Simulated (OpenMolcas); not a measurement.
# B: a chain of runs

Wanted: a series of 9 runs (ROHF/cc-pVTZ, CASSCF(3,4)/cc-pVTZ, CASPT2(3,4)/cc-pVTZ, CASPT2[IPEA 0](3,4)/cc-pVTZ, SC-NEVPT2(3,4)/cc-pVTZ, PC-NEVPT2(3,4)/cc-pVTZ, MC-PDFT[tPBE](3,4)/cc-pVTZ, MC-PDFT[ftPBE](3,4)/cc-pVTZ, and more) of B. 

The results are computed with OpenMolcas 26.06.

52 further runs of the same task are left out: 1 that didn't finish, 51 set aside as unsound or not needed.

## Step 1: The energy at ROHF/cc-pVTZ (run 1)

File step1.inp:

```
* B Hartree-Fock
&gateway
baslib=$CurrDir
coord
1
bohr
B      0.00000000     0.00000000     0.00000000
basis=cc-pVTZ
group=NoSym
&seward
&scf
uhf
spin=2
prorbitals=1 1
&rasscf
fileorb=$Project.UnaOrb
spin=2
nactel=1 0 0
inactive=2
ras2=1
outorbitals=Canonical
orblisting=Few
```

The basis set cc-pVTZ is read from a file made from the Basis Set Exchange's data (not shown).

The run is started by

```
$ export MOLCAS_MEM=1860
$ pymolcas step1.inp > step1.log
```

The log of the run:

```text
--- Start Module: gateway ---
[...]
--- Stop Module: gateway /rc=_RC_ALL_IS_WELL_ ---
[...]
      Basis functions           30
[...]
--- Start Module: scf ---
[...]
       Convergence after   8 Iterations
[...]
::    Total SCF energy                                -24.5320678037
[...]
      Total spin, S                                     0.5051781335
[...]
--- Stop Module: scf /rc=_RC_ALL_IS_WELL_ ---
--- Start Module: rasscf ---
[...]
      Number of active orbitals                  1
[...]
      Spin quantum number                      0.5
[...]
      Active orbitals                            1
[...]
      Number of CSFs                             1
[...]
      Number of root(s) required                 1
[...]
      Convergence after  7 iterations
[...]
      printout of CI-coefficients larger than  0.05 for root  1
      energy=     -24.528147
      conf/sym  1     Coeff  Weight
             1  u   1.00000 1.00000
      Natural orbitals and occupation numbers for root  1
      sym 1:   1.000000
      ************************************************************************************************************************
      *                                                    Final results                                                     *
[...]
::    RASSCF root number  1 Total energy:    -24.52814657
[...]
      Total electronic charge=    5.000000
      Total            charge=   -0.000000
[...]
      Dipole Moment (debye):
      Origin of the operator (angstrom)=    0.0000    0.0000    0.0000
                   X= -1.0103E-31               Y=  5.7994E-18               Z=  8.1102E-17           Total=  8.1309E-17
      Quadrupole Moment (debye*angstrom):
[...]
--- Stop Module: rasscf /rc=_RC_ALL_IS_WELL_ ---
[...]
```

Run time: 1.4 s. Hardware: 1 thread of Intel Xeon 6975P-C (Granite Rapids), shared host; peak memory 0.37 GiB.

## Step 2: The B atom: the energy at CASSCF(3,4)/cc-pVTZ (run 2)

File step2.input:

```
* B CASSCF

&GATEWAY
  BasLib=$CurrDir
  Coord
  1
  bohr
  B      0.00000000     0.00000000     0.00000000
  Basis=cc-pVTZ
  Group=NoSym

&SEWARD

&RASSCF
  FileOrb=$CurrDir/step1.RasOrb
  Spin=2
  Nactel=3 0 0
  Inactive=1
  Ras2=4
  OrbListing=Few
```

The basis set cc-pVTZ is read from a file made from the Basis Set Exchange's data (not shown).

The run is started by

```
$ export MOLCAS_MEM=1860
$ pymolcas step2.input > step2.log
```

The log of the run:

```text
--- Start Module: gateway ---
[...]
--- Stop Module: gateway /rc=_RC_ALL_IS_WELL_ ---
--- Start Module: seward ---
[...]
      Basis functions           30
--- Stop Module: seward /rc=_RC_ALL_IS_WELL_ ---
--- Start Module: rasscf ---
[...]
      Number of active orbitals                  4
[...]
      Spin quantum number                      0.5
[...]
      Active orbitals                            4
[...]
      Number of CSFs                            20
[...]
      Number of root(s) required                 1
[...]
      Convergence after 10 iterations
[...]
      printout of CI-coefficients larger than  0.05 for root  1
      energy=     -24.562551
      conf/sym  1111     Coeff  Weight
             1  2u00  -0.97207 0.94492
            15  0u20  -0.16595 0.02754
            18  0u02  -0.16595 0.02754
      Natural orbitals and occupation numbers for root  1
      sym 1:   1.889842   1.000000   0.055079   0.055079
      ************************************************************************************************************************
      *                                                    Final results                                                     *
[...]
::    RASSCF root number  1 Total energy:    -24.56255130
[...]
      Total electronic charge=    5.000000
      Total            charge=   -0.000000
[...]
      Dipole Moment (debye):
      Origin of the operator (angstrom)=    0.0000    0.0000    0.0000
                   X= -1.5535E-15               Y=  8.6204E-16               Z= -2.4464E-15           Total=  3.0234E-15
      Quadrupole Moment (debye*angstrom):
[...]
--- Stop Module: rasscf /rc=_RC_ALL_IS_WELL_ ---
[...]
```

It took 1.1 s on 1 thread of Intel Xeon 6975P-C (Granite Rapids), shared host; peak memory 0.37 GiB.

Runs 3 to 5 aren't shown in full; the table further down has their settings and results.

## Step 3: The B atom: the energy at PC-NEVPT2(3,4)/cc-pVTZ (run 6)

File step6.input:

```
>>> EXPORT MOLCAS_PRINT=2

&GATEWAY
  BASLIB=$CurrDir
  COORD
  1
  bohr
  B      0.00000000     0.00000000     0.00000000
  BASIS=cc-pVTZ
  GROUP=NoSym

&SEWARD

&RASSCF
  FILEORB=$CurrDir/step2.RasOrb
  SPIN=2
  NACTEL=3 0 0
  INACTIVE=1
  RAS2=4
  ORBLISTING=Few

&CASPT2
  PC-NEVPT2
  FROZEN=1
```

The basis set cc-pVTZ is read from a file made from the Basis Set Exchange's data (not shown).

Run the same way, it converges to -24.58992 Eh (log not shown).

Runs 7 to 8 aren't shown in full; the table further down has their settings and results.

## Step 4: The B atom: a single-point energy at MRCI(3,4)/cc-pVTZ (run 9)

File step9.inp:

```
&GATEWAY
 BasLib = $CurrDir
 Coord
 1
 bohr
 B      0.00000000     0.00000000     0.00000000
 Basis = cc-pVTZ
 Group = NoSym

&SEWARD

&RASSCF
 FileOrb = $CurrDir/step2.RasOrb
 Spin = 2
 Nactel = 3 0 0
 Inactive = 1
 Ras2 = 4
 OrbListing = Few

&MOTRA
 LumOrb
 Frozen = 1

&GUGA
 Electrons = 3
 Spin = 2
 Inactive = 0
 Active = 4
 CIAll = 1

&MRCI
 SDCI
```

The basis set cc-pVTZ is read from a file made from the Basis Set Exchange's data (not shown).

The run is started by

```
$ export MOLCAS_MEM=1860
$ pymolcas step9.inp > step9.log
```

The log of the run:

```text
--- Start Module: gateway ---
[...]
--- Stop Module: gateway /rc=_RC_ALL_IS_WELL_ ---
[...]
      Basis functions           30
[...]
      Number of active orbitals                  4
[...]
      Spin quantum number                      0.5
[...]
      Active orbitals                            4
[...]
      Number of CSFs                            20
[...]
      Number of root(s) required                 1
[...]
      Convergence after  4 iterations
[...]
      printout of CI-coefficients larger than  0.05 for root  1
      energy=     -24.562551
      conf/sym  1111     Coeff  Weight
             1  2u00  -0.97207 0.94492
            15  0u20  -0.16595 0.02754
            18  0u02  -0.16595 0.02754
      Natural orbitals and occupation numbers for root  1
      sym 1:   1.889842   1.000000   0.055079   0.055079
      ************************************************************************************************************************
      *                                                    Final results                                                     *
[...]
::    RASSCF root number  1 Total energy:    -24.56255130
[...]
      Dipole Moment (debye):
      Origin of the operator (angstrom)=    0.0000    0.0000    0.0000
                   X=  1.5367E-14               Y=  6.2329E-15               Z= -2.0615E-15           Total=  1.6710E-14
      Quadrupole Moment (debye*angstrom):
[...]
       (But an ACPF correction will be computed)
       USE THE DEFAULT ACPF G-VALUE GFAC=  0.66666666666666663
[...]
                      CI ENERGY:   -24.59844982
[...]
                ACPF CORRECTION:    -0.00033019
[...]
      Total electronic charge=    5.000000
      Total            charge=    0.000000
[...]
     ACPF CORRECTION:     -0.00033019
[...]
  CI State   1     Total energy:    -24.59844982     QDav:     -0.00100913     QACPF:     -0.00033019
[...]
```

It took 1.2 s on 1 thread of Intel Xeon 6975P-C (Granite Rapids), shared host; peak memory 0.37 GiB.

## Step 5: The series

```csv
run,level,active rule,inactive,energy (Eh),dipole moment (D) of the reference,wall time
1,ROHF/cc-pVTZ,–,–,-24.528147,0.00,1.4 s
2,"CASSCF(3,4)/cc-pVTZ",full valence,1,-24.562551,0.00,1.1 s
3,"CASPT2(3,4)/cc-pVTZ",full valence,1,-24.589657,0.00,1.1 s
4,"CASPT2[IPEA 0](3,4)/cc-pVTZ",full valence,1,-24.593699,0.00,1.1 s
5,"SC-NEVPT2(3,4)/cc-pVTZ",full valence,1,-24.589831,0.00,1.1 s
6,"PC-NEVPT2(3,4)/cc-pVTZ",full valence,1,-24.589919,0.00,1.1 s
7,"MC-PDFT[tPBE](3,4)/cc-pVTZ",full valence,1,-24.612223,0.00,1.2 s
8,"MC-PDFT[ftPBE](3,4)/cc-pVTZ",full valence,1,-24.622223,0.00,1.2 s
9,"MRCI(3,4)/cc-pVTZ",full valence,1,-24.598450,0.00,1.2 s
```

## Step 6: Outcome

| quantity | value |
| --- | --- |
| B atom, run 9: total energy | -24.59845 Eh |
| B atom, run 9: dipole moment (CASSCF density) | 0.00 D |

What this shows: Below the ROHF energy at the same shape and in the same basis (cc-pVTZ): CASSCF(3,4) -34.4 mEh; CASPT2(3,4) -61.5 mEh; CASPT2[IPEA 0](3,4) -65.6 mEh; SC-NEVPT2(3,4) -61.7 mEh; PC-NEVPT2(3,4) -61.8 mEh; MRCI(3,4) -70.3 mEh. Active-space methods hold only the correlation inside their space unless a perturbation or CI step follows. All runs together took 10 s, the longest 1.4 s.
